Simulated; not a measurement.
# LaMg2: the cost of one run

Program: an electronic-structure code. Level of theory: DFT PBE, scalar-relativistic, plane waves, PAW. These are calculated values, not measurements.

5 further runs of the same task are left out: 1 that didn't finish, 4 set aside as unsound or not needed.

## Step 1: Starting point

Symmetry: P3m1, No. 156, trigonal system. Conventional cell: a = 6.213 Å, b = 6.213 Å, c = 24.512 Å, α = 90.00°, β = 90.00°, γ = 120.00°. Mg (site symmetry 3m) is surrounded by 3 Mg at 3.04 Å. La (site symmetry 3m) is surrounded by 1 La at 3.41 Å and 9 Mg at 3.56 to 3.66 Å. Mg (site symmetry m) has 6 Mg at 3.04 to 3.12 Å as nearest neighbours. La (site symmetry 3m) has 4 La at 3.41 to 3.94 Å and 12 Mg at 3.53 to 3.80 Å as nearest neighbours. Mg (site symmetry 3m) is surrounded by 6 Mg at 3.09 to 3.10 Å. La (site symmetry 3m) is surrounded by 4 La at 3.26 to 3.94 Å and 12 Mg at 3.55 to 3.76 Å. Mg (site symmetry m) has 5 Mg at 3.07 to 3.15 Å and 4 La at 3.47 to 3.55 Å as nearest neighbours. La (site symmetry 3m) is surrounded by 1 La at 3.26 Å and 6 Mg at 3.47 Å.

As a file:

```cif
data_structure
_symmetry_space_group_name_H-M 'P 1'
_symmetry_Int_Tables_number 1
_cell_length_a 6.2133
_cell_length_b 6.2133
_cell_length_c 24.5122
_cell_angle_alpha 90.000
_cell_angle_beta 90.000
_cell_angle_gamma 120.000
_cell_volume 819.53
loop_
_atom_site_label
_atom_site_type_symbol
_atom_site_fract_x
_atom_site_fract_y
_atom_site_fract_z
_atom_site_occupancy
Mg1 Mg 0.00000 0.00000 0.31095 1
La1 La 0.33333 0.66667 0.33977 1
Mg2 Mg 0.83278 0.16722 0.41080 1
Mg3 Mg 0.83278 0.66556 0.41080 1
Mg4 Mg 0.33444 0.16722 0.41080 1
La2 La 0.33333 0.66667 0.47880 1
Mg5 Mg 0.66667 0.33333 0.51403 1
La3 La 0.00000 0.00000 0.54569 1
Mg6 Mg 0.49777 0.50223 0.61597 1
Mg7 Mg 0.49777 0.99555 0.61597 1
Mg8 Mg 0.00445 0.50223 0.61597 1
La4 La 0.00000 0.00000 0.67873 1
```

Miller indices refer to the conventional cell of the relaxed bulk, Fd-3m (No. 227): a = 8.787 Å, b = 8.787 Å, c = 8.787 Å, α = 90.00°, β = 90.00°, γ = 90.00°.

As cut, it was a (111) slab, 9.5 Å thick as cut, with 15 Å of vacuum; its outer planes are La (top) and Mg (bottom); it was relaxed in an earlier run.

## Step 2: Scalar-relativistic bands

The cell repeats along c, and a dipole correction in the vacuum removes the field between the copies.

Input file input.yaml:

```yaml
crystal:
  lattice:
    - [6.2133463723, 0.0, 0.0]
    - [-3.1066731861, 5.3809158009, 0.0]
    - [0.0, 0.0, 24.5122051295]
  atoms:
    - { symbol: Mg, position: [0.0, 0.0, 0.3109466155] }
    - { symbol: La, position: [0.3333333333, 0.6666666667, 0.339773655] }
    - { symbol: Mg, position: [0.8327822109, 0.1672177891, 0.4107965137] }
    - { symbol: Mg, position: [0.8327822109, 0.6655644217, 0.4107965137] }
    - { symbol: Mg, position: [0.3344355783, 0.1672177891, 0.4107965137] }
    - { symbol: La, position: [0.3333333333, 0.6666666667, 0.4787991314] }
    - { symbol: Mg, position: [0.6666666667, 0.3333333333, 0.5140341483] }
    - { symbol: La, position: [0.0, 0.0, 0.5456888659] }
    - { symbol: Mg, position: [0.4977732352, 0.5022267648, 0.615966367] }
    - { symbol: Mg, position: [0.4977732352, -0.0044535296, 0.615966367] }
    - { symbol: Mg, position: [0.0044535296, 0.5022267648, 0.615966367] }
    - { symbol: La, position: [0.0, 0.0, 0.6787276147] }
basis:
  ecutwfc: 420
kpoints:
  mp_grid: { grid: [6, 6, 1] }
  band_path:
    path:
      - [0.5, 0, 0]
      - [0, 0, 0]
      - [0.3333333333333, 0.3333333333333, 0]
      - [0.5, 0, 0]
    npoints: 12
hamiltonian:
  xc: pbe
scf:
  occupations: { method: gaussian, width: 0.1 }
  n_extra_bands: 50
output:
  forces: true
  eigenvalues: true
  hubbard: { sites: [{ species: La, l: f }] }
  populations: true
  fatbands: true
efield:
  axis: 3
  dipole_correction: true
  ramp_width: 0.04
```

On the command line:

```sh
> dft run input.yaml --threads 4 --pin off --max-ram 10240MiB --backend cpu --events-out ev --progress --plain --runs-dir out
```

Q: Estimate wall time and peak memory on 4 threads of Intel Xeon Platinum 8375C at 2.90GHz (Ice Lake), shared host.

About 87 s, with a peak of 3.4 GiB.
